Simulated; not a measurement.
# K2Hf: which structure is lowest, part 4 of 4

2 trial structures of K2Hf are relaxed, then compared.

DFT PBE, scalar-relativistic, plane waves, PAW. Earlier steps stand in the parts before.

### Step 10. Relaxing cell and atoms (candidate B)

File input.yaml:

```yaml
crystal:
  lattice:
    - [6.6027305263, 0.0, 0.0]
    - [-3.3013652631, 5.7181323701, 0.0]
    - [0.0, 0.0, 3.1288506881]
  atoms:
    - { symbol: K, position: [0.3333333333, 0.6666666667, 0.5] }
    - { symbol: K, position: [0.6666666667, 0.3333333333, 0.5] }
    - { symbol: Hf, position: [0.0, 0.0, 0.0] }
basis:
  ecutwfc: 420
kpoints:
  mp_grid: { grid: [12, 12, 14] }
hamiltonian:
  xc: pbe
scf:
  occupations: { method: gaussian, width: 0.1 }
output:
  forces: true
  stress: true
  eigenvalues: true
relax:
  adjacent_minimum: "off"
  f_tol: 0.01
  max_steps: 80
  cell: { stress_tol: 0.05 }
```

Command:

```console
dft run input.yaml --threads 1 --pin off --max-ram 2560MiB --backend cpu --events-out ev --progress --plain --runs-dir out
```

The program printed, shortened:

```text
Warning: RAYON_NUM_THREADS=1 ignored (pool sized by the plan → 1); use --threads N
[...]
Pseudopotentials: kind: paw
Pseudopotential: K, paw, valence charge 9, recommended cutoff 420 eV (normal), K.paw
Pseudopotential: Hf, paw, valence charge 26, recommended cutoff 420 eV (normal), Hf.paw
Functional definition: PBE
[...]
Crystal: 3 atoms, lattice volume = 118.131 Å³
[...]
  F+E_penalty+E_count = -18793.69856195 eV   max|allowed force component| = 3.855e-17 eV/Å   (the final SCF, on the basis selected at the relaxed cell)
  cell:  # Å, volume = 118.1307 Å³
    - [6.602730526289148, -2.886746032041208e-11, 0.0]
    - [-3.301365263119574, 5.718132370123833, 0.0]
    - [0.0, 0.0, 3.1288506881]
  atoms:
    - { symbol: K, position: [0.33333333333333326, 0.6666666666666666, 0.4999999999999999] }
    - { symbol: K, position: [0.6666666666666665, 0.3333333333333333, 0.4999999999999999] }
    - { symbol: Hf, position: [0.0, 0.0, 0.0] }
```

Run time: 25 s. Hardware: 1 thread of Intel Xeon 6975P-C (Granite Rapids), shared host; peak memory 0.68 GiB.

The steps of the relaxation:

```
step  E - E(step 1) (eV/cell)  largest force component (eV/Å)  pressure (GPa)  volume (Å³)
   1                   0.0000                          0.0000            0.00       118.13
   2                   0.0000                          0.0000            0.00       118.13
```

Step 1 is the start. Step 2 repeats the geometry before it on a plane-wave basis chosen anew for that cell, so its energy need not be comparable with the rows above.

|  | before | after | change |
| --- | --- | --- | --- |
| a (Å) | 6.603 | 6.603 | 0.0 % |
| b (Å) | 6.603 | 6.603 | 0.0 % |
| c (Å) | 3.129 | 3.129 | 0.0 % |
| volume (Å³/atom) | 39.38 | 39.38 | 0.0 % |
| shortest distance (Å) | 3.129 | 3.129 | 0.0 % |
| space group (0.01 Å) | P6/mmm | P6/mmm | same |

Forces and stress were held to the start's 24 operations: a distortion of lower symmetry was not tested.

### Step 11. What came out

This closing draws on all 4 parts.

Formation energies count from the elements, computed with the same settings in runs not shown here.

| candidate | start | space group at the end | atoms | volume (Å³/atom) | energy above the lowest (meV/atom) | gap on the mesh (eV) | formation energy (eV/atom) |
| --- | --- | --- | --- | --- | --- | --- | --- |
| B | AlB2 type (P6/mmm, No. 191) | P6/mmm | 3 | 39.38 | 0.0 | 0.00 | +1.080 |
| A | fluorite type (Fm-3m, No. 225) | Fm-3m | 3 | 58.58 | 722.6 | 0.00 | +1.802 |

What this shows: The lowest is B, in P6/mmm; A follows 723 meV/atom higher. Other structures, not tried here, may lie lower. The lowest formation energy here, +1.08 eV/atom, is positive, so the elements lie lower than the structures tried; another structure of the compound can lie lower. The runs treat Hf without spin-orbit coupling.
